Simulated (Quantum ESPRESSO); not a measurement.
# BeRu (P4/mmm) in Quantum ESPRESSO: reference runs

Reference runs on BeRu: the cell as given.

All numbers are computed with Quantum ESPRESSO 7.5; they aren't measurements. Logs are shortened: lines on timing, memory, paths and dates and some standing lists are left out, and cuts for length are marked.

**1. Starting point**

The structure is tetragonal, space group P4/mmm (No. 123). The conventional cell has a = 2.288 Å, b = 2.288 Å, c = 3.783 Å, α = 90.00°, β = 90.00°, γ = 90.00°. Around Be (site symmetry 4/mmm) lie 2 Ru at 1.89 Å. Ru (site symmetry 4/mmm) has 2 Be at 1.89 Å as nearest neighbours.

The cell was built by a generator and needn't be a form met in nature.

**2. Single point, PBE**

pw.in

```
&CONTROL
  calculation = 'scf'
  prefix = 'pwscf'
  outdir = './tmp'
  pseudo_dir = './pseudo'
  tprnfor = .true.
  tstress = .true.
  disk_io = 'nowf'
/
&SYSTEM
  ibrav = 0
  nat = 2
  ntyp = 2
  ecutwfc = 60
  ecutrho = 440
  nbnd = 16
  occupations = 'smearing'
  smearing = 'fd'
  degauss = 0.00367493
/
&ELECTRONS
  conv_thr = 4d-10
  electron_maxstep = 120
  mixing_beta = 0.5
/
ATOMIC_SPECIES
Be     9.0122 be_pbe_v1.4.uspp.F.UPF
Ru   101.0700 Ru_ONCV_PBE-1.0.oncvpsp.upf
CELL_PARAMETERS angstrom
   2.2883455500    0.0000000000    0.0000000000
   0.0000000000    2.2883455500    0.0000000000
   0.0000000000    0.0000000000    3.7829166300
ATOMIC_POSITIONS crystal
Be     0.5000000000    0.5000000000    0.0000000000
Ru     0.5000000000    0.5000000000    0.5000000000
K_POINTS automatic
11 11 7 0 0 0
```

Potentials or basis: SSSP 1.3 efficiency PBE.

Started as:

```
$ OMP_NUM_THREADS=1 pw.x -in pw.in > pw.out
```

pw.out:

```text
This program is part of the open-source Quantum ESPRESSO suite
     for quantum simulation of materials; please cite
         "P. Giannozzi et al., J. Phys.:Condens. Matter 21 395502 (2009);
         "P. Giannozzi et al., J. Phys.:Condens. Matter 29 465901 (2017);
         "P. Giannozzi et al., J. Chem. Phys. 152 154105 (2020);
     in publications or presentations arising from this work. More details at

     Message from routine setup:
     using ibrav=0 with symmetry is DISCOURAGED, use correct ibrav instead

     G-vector sticks info
     --------------------
     sticks:   dense  smooth     PW     G-vecs:    dense   smooth      PW
     Sum         665     357    113                20895     8407    1499

     Using Slab Decomposition

     bravais-lattice index     =            0
     lattice parameter (alat)  =       4.3243  a.u.
     unit-cell volume          =     133.6800 (a.u.)^3
     number of atoms/cell      =            2
     number of atomic types    =            2
     number of electrons       =        20.00
     number of Kohn-Sham states=           16
     kinetic-energy cutoff     =      60.0000  Ry
     charge density cutoff     =     440.0000  Ry
     scf convergence threshold =      4.0E-10
     mixing beta               =       0.5000
     number of iterations used =            8  plain     mixing
     Exchange-correlation= PBE
                           (   1   4   3   4   0   0   0)

     celldm(1)=   4.324346  celldm(2)=   0.000000  celldm(3)=   0.000000
     celldm(4)=   0.000000  celldm(5)=   0.000000  celldm(6)=   0.000000

     crystal axes: (cart. coord. in units of alat)
               a(1) = (   1.000000   0.000000   0.000000 )
               a(2) = (   0.000000   1.000000   0.000000 )
               a(3) = (   0.000000   0.000000   1.653123 )

     reciprocal axes: (cart. coord. in units 2 pi/alat)
               b(1) = (  1.000000  0.000000  0.000000 )
               b(2) = (  0.000000  1.000000  0.000000 )
               b(3) = (  0.000000  0.000000  0.604916 )

     PseudoPot. # 1 for Be read from file:
     be_pbe_v1.4.uspp.F.UPF
     Pseudo is Ultrasoft, Zval =  4.0
     Generated by new atomic code, or converted to UPF format
     Using radial grid of  769 points,  6 beta functions with:
                l(1) =   0
                l(2) =   0
                l(3) =   0
                l(4) =   1
                l(5) =   1
                l(6) =   2
     Q(r) pseudized with 10 coefficients,  rinner =    1.000   1.000   1.000
                                                       1.000   1.000

     PseudoPot. # 2 for Ru read from file:
     Ru_ONCV_PBE-1.0.oncvpsp.upf
     Pseudo is Norm-conserving, Zval = 16.0
     Generated using ONCVPSP code by D. R. Hamann
     Using radial grid of 1458 points,  6 beta functions with:
                l(1) =   0
                l(2) =   0
                l(3) =   1
                l(4) =   1
                l(5) =   2
                l(6) =   2

     atomic species   valence    mass     pseudopotential
     Be                4.00     9.01220     Be( 1.00)
     Ru               16.00   101.07000     Ru( 1.00)

     16 Sym. Ops., with inversion, found

   Cartesian axes

     site n.     atom                  positions (alat units)
         1        Be     tau(   1) = (   0.5000000   0.5000000   0.0000000  )
         2        Ru     tau(   2) = (   0.5000000   0.5000000   0.8265615  )

     number of k points=    84  Fermi-Dirac smearing, width (Ry)=  0.0037
                       cart. coord. in units 2pi/alat
        k(    1) = (   0.0000000   0.0000000   0.0000000), wk =   0.0023613
        k(    2) = (   0.0000000   0.0000000   0.0864165), wk =   0.0047226
        k(    3) = (   0.0000000   0.0000000   0.1728330), wk =   0.0047226
        k(    4) = (   0.0000000   0.0000000   0.2592496), wk =   0.0047226
        k(    5) = (   0.0000000   0.0909091   0.0000000), wk =   0.0094451
        k(    6) = (   0.0000000   0.0909091   0.0864165), wk =   0.0188902
[... 76 lines left out ...]
        k(   83) = (   0.4545455   0.4545455   0.1728330), wk =   0.0188902
        k(   84) = (   0.4545455   0.4545455   0.2592496), wk =   0.0188902

     Dense  grid:    20895 G-vectors     FFT dimensions: (  30,  30,  48)

     Smooth grid:     8407 G-vectors     FFT dimensions: (  24,  24,  36)

     Initial potential from superposition of free atoms

     starting charge      19.9993, renormalised to      20.0000
     Starting wfcs are   15 randomized atomic wfcs +    1 random wfcs

     Self-consistent Calculation

     iteration #  1     ecut=    60.00 Ry     beta= 0.50
     Davidson diagonalization with overlap
     ethr =  1.00E-02,  avg # of iterations =  4.9

     Threshold (ethr) on eigenvalues was too large:
     Diagonalizing with lowered threshold

     Davidson diagonalization with overlap
     ethr =  3.54E-04,  avg # of iterations =  1.3

     total energy              =    -216.50238977 Ry
     estimated scf accuracy    <       0.07074481 Ry

     iteration #  2     ecut=    60.00 Ry     beta= 0.50
     Davidson diagonalization with overlap
     ethr =  3.54E-04,  avg # of iterations =  2.0

     total energy              =    -216.50980396 Ry
     estimated scf accuracy    <       0.06152331 Ry

     iteration #  3     ecut=    60.00 Ry     beta= 0.50
     Davidson diagonalization with overlap
     ethr =  3.08E-04,  avg # of iterations =  1.1

     total energy              =    -216.52027947 Ry
     estimated scf accuracy    <       0.00337812 Ry

     iteration #  4     ecut=    60.00 Ry     beta= 0.50
     Davidson diagonalization with overlap
     ethr =  1.69E-05,  avg # of iterations =  2.1

     total energy              =    -216.52063481 Ry
     estimated scf accuracy    <       0.00005702 Ry

     iteration #  5     ecut=    60.00 Ry     beta= 0.50
     Davidson diagonalization with overlap
     ethr =  2.85E-07,  avg # of iterations =  2.2

     total energy              =    -216.52064102 Ry
     estimated scf accuracy    <       0.00000751 Ry

     iteration #  6     ecut=    60.00 Ry     beta= 0.50
     Davidson diagonalization with overlap
     ethr =  3.75E-08,  avg # of iterations =  2.0

     total energy              =    -216.52064175 Ry
     estimated scf accuracy    <       0.00000033 Ry

     iteration #  7     ecut=    60.00 Ry     beta= 0.50
     Davidson diagonalization with overlap
     ethr =  1.64E-09,  avg # of iterations =  2.0

     total energy              =    -216.52064182 Ry
     estimated scf accuracy    <       0.00000010 Ry

     iteration #  8     ecut=    60.00 Ry     beta= 0.50
     Davidson diagonalization with overlap
     ethr =  4.79E-10,  avg # of iterations =  2.0

     End of self-consistent calculation

          k = 0.0000 0.0000 0.0000 (  1073 PWs)   bands (ev):

   -79.8979 -53.1671 -23.4116 -21.9941 -21.9941  10.5880  13.2258  13.6611
    19.7957  20.5921  20.5921  23.0952  28.0113  32.0087  32.0087  36.8657

          k = 0.0000 0.0000 0.0864 (  1045 PWs)   bands (ev):

   -79.8979 -53.1677 -23.4068 -21.9940 -21.9940  10.8342  13.2317  13.6325
    18.6968  20.5111  20.5111  23.0959  29.4046  32.3962  32.3962  37.1825

          k = 0.0000 0.0000 0.1728 (  1050 PWs)   bands (ev):

   -79.8977 -53.1690 -23.3960 -21.9936 -21.9936  11.5687  13.2447  13.5680
    16.6033  20.3381  20.3381  23.0975  32.1916  33.3756  33.3756  38.0830

          k = 0.0000 0.0000 0.2592 (  1066 PWs)   bands (ev):

   -79.8976 -53.1700 -23.3873 -21.9932 -21.9932  12.7533  13.2552  13.5055
    14.6099  20.2071  20.2071  23.0987  34.3466  34.3466  34.4563  36.2119

          k = 0.0000 0.0909 0.0000 (  1057 PWs)   bands (ev):

   -79.8974 -53.1392 -23.3884 -22.1943 -21.9770  10.8012  13.4516  14.0603
    18.7275  20.6420  21.4459  22.7007  27.6350  31.0534  32.2211  37.1068

          k = 0.0000 0.0909 0.0864 (  1055 PWs)   bands (ev):

   -79.8974 -53.1397 -23.3835 -22.1941 -21.9768  11.0378  13.4519  14.0371
    18.1159  20.5628  20.8320  22.7025  28.9094  31.5834  32.6006  37.3730

          k = 0.0000 0.0909 0.1728 (  1052 PWs)   bands (ev):

   -79.8972 -53.1410 -23.3726 -22.1936 -21.9764  11.7414  13.4503  13.9879
    16.4800  20.1889  20.3935  22.7062  30.9696  33.2324  33.5562  38.0174

          k = 0.0000 0.0909 0.2592 (  1057 PWs)   bands (ev):

   -79.8971 -53.1421 -23.3638 -22.1932 -21.9761  12.8548  13.4428  13.9502
    14.6835  19.9104  20.2653  22.7089  32.1608  34.4938  35.1869  37.9605

          k = 0.0000 0.1818 0.0000 (  1065 PWs)   bands (ev):

   -79.8961 -53.0635 -23.3256 -22.7151 -21.9307  11.3953  13.7739  15.4581
    17.2455  20.7780  21.7439  22.4510  26.2220  30.0808  32.7909  37.6042

          k = 0.0000 0.1818 0.0864 (  1062 PWs)   bands (ev):

   -79.8961 -53.0641 -23.3206 -22.7148 -21.9306  11.5930  13.7641  15.4325
    16.9633  20.7037  21.4573  21.7474  27.0650  31.1510  33.1518  37.6620

          k = 0.0000 0.1818 0.1728 (  1054 PWs)   bands (ev):

   -79.8959 -53.0653 -23.3093 -22.7141 -21.9302  12.1656  13.7410  15.3173
    16.2076  20.0999  20.5446  21.7542  28.3921  33.6552  34.0527  37.4285

          k = 0.0000 0.1818 0.2592 (  1058 PWs)   bands (ev):

   -79.8958 -53.0664 -23.3003 -22.7135 -21.9299  12.9685  13.7163  14.7605
    15.6697  19.3970  20.4240  21.7589  29.4162  34.9172  36.0089  36.9209

          k = 0.0000 0.2727 0.0000 (  1059 PWs)   bands (ev):

   -79.8944 -52.9629 -23.3656 -23.2424 -21.8697  12.3151  14.1513  15.8672
    17.2201  20.6535  20.9613  23.4030  24.5864  29.6591  33.5862  37.7635

          k = 0.0000 0.2727 0.0864 (  1052 PWs)   bands (ev):

   -79.8943 -52.9634 -23.3651 -23.2372 -21.8695  12.4070  14.1350  15.6722
    17.3833  20.6556  20.8958  22.2665  25.0962  30.9080  33.9271  37.2438
[... 303 lines left out ...]
   -79.8876 -52.5808 -23.6833 -23.6549 -22.9169  13.5627  14.5408  15.6633
    16.8694  21.6561  21.6571  24.9737  26.7238  29.3558  32.1740  35.5531

          k = 0.3636 0.3636 0.2592 (  1040 PWs)   bands (ev):

   -79.8875 -52.5818 -23.6825 -23.6543 -22.9065  13.6982  14.0777  15.3219
    16.7773  21.9069  22.8272  25.6859  26.1695  29.0378  32.3344  33.5541

          k = 0.3636 0.4545 0.0000 (  1048 PWs)   bands (ev):

   -79.8869 -52.5239 -23.9859 -23.6201 -22.8923  12.9487  15.5770  16.4735
    17.1899  20.0899  21.0573  24.4517  28.4098  31.0657  32.5689  33.4996

          k = 0.3636 0.4545 0.0864 (  1048 PWs)   bands (ev):

   -79.8868 -52.5245 -23.9855 -23.6198 -22.8865  12.9767  15.1677  16.0834
    17.3136  20.7609  21.4796  24.4970  28.5488  30.1291  32.2954  34.1128

          k = 0.3636 0.4545 0.1728 (  1054 PWs)   bands (ev):

   -79.8867 -52.5258 -23.9845 -23.6189 -22.8735  13.0491  14.5015  15.5195
    17.2258  22.1794  22.4863  24.7304  28.6891  29.0501  31.4976  33.1969

          k = 0.3636 0.4545 0.2592 (  1047 PWs)   bands (ev):

   -79.8866 -52.5269 -23.9837 -23.6182 -22.8630  13.1261  14.0744  15.1816
    17.0589  22.9305  23.7591  25.2540  28.0834  28.9018  30.9111  31.6611

          k = 0.4545 0.4545 0.0000 (  1058 PWs)   bands (ev):

   -79.8860 -52.4692 -23.9351 -23.9312 -22.8498  12.3508  15.8418  15.9234
    17.9061  20.8210  20.9678  25.4786  28.9451  29.4851  32.7598  33.7890

          k = 0.4545 0.4545 0.0864 (  1051 PWs)   bands (ev):

   -79.8859 -52.4698 -23.9347 -23.9308 -22.8439  12.3759  15.4808  15.5935
    17.8256  21.4800  21.6908  25.4811  28.6483  29.0890  33.3350  34.0709

          k = 0.4545 0.4545 0.1728 (  1051 PWs)   bands (ev):

   -79.8858 -52.4711 -23.9337 -23.9299 -22.8307  12.4344  14.8771  15.0216
    17.5615  23.0526  23.3567  25.4943  27.5538  29.3587  31.9581  33.1922

          k = 0.4545 0.4545 0.2592 (  1050 PWs)   bands (ev):

   -79.8857 -52.4722 -23.9330 -23.9291 -22.8201  12.4839  14.5000  14.6591
    17.3333  24.6164  24.9767  25.6021  27.0856  29.3910  30.2972  31.0797

     the Fermi energy is    20.2030 ev

!    total energy              =    -216.52064184 Ry
     estimated scf accuracy    <          2.0E-10 Ry
     smearing contrib. (-TS)   =      -0.00088790 Ry
     internal energy E=F+TS    =    -216.51975394 Ry

     The total energy is F=E-TS. E is the sum of the following terms:
     one-electron contribution =     -76.21778898 Ry
     hartree contribution      =      45.67446226 Ry
     xc contribution           =     -25.36315335 Ry
     ewald contribution        =    -160.61327388 Ry

     convergence has been achieved in   8 iterations

     Forces acting on atoms (cartesian axes, Ry/au):

     atom    1 type  1   force =     0.00000000    0.00000000    0.00000000
     atom    2 type  2   force =     0.00000000    0.00000000    0.00000000

     Total force =     0.000000     Total SCF correction =     0.000000

     Computing stress (Cartesian axis) and pressure

          total   stress  (Ry/bohr**3)                   (kbar)     P=      949.67
   0.00527861   0.00000000   0.00000000          776.51        0.00        0.00
   0.00000000   0.00527861   0.00000000            0.00      776.51        0.00
   0.00000000   0.00000000   0.00880998            0.00        0.00     1295.99

=------------------------------------------------------------------------------=
   JOB DONE.
=------------------------------------------------------------------------------=
```

Wall time 13 s (1 thread of Intel Xeon Platinum 8488C (Sapphire Rapids), shared host); peak memory 0.11 GiB.

Results:

* Free energy: -2945.9134 eV
* Pressure: 95.0 GPa
* Band gap on the k mesh: none (metal or under the smearing width)

Stress tensor (GPa, compression positive):
```
 77.65   0.00   0.00
  0.00  77.65   0.00
  0.00   0.00 129.60
```

Caveat: the pressure on the cell as given is tens of GPa.
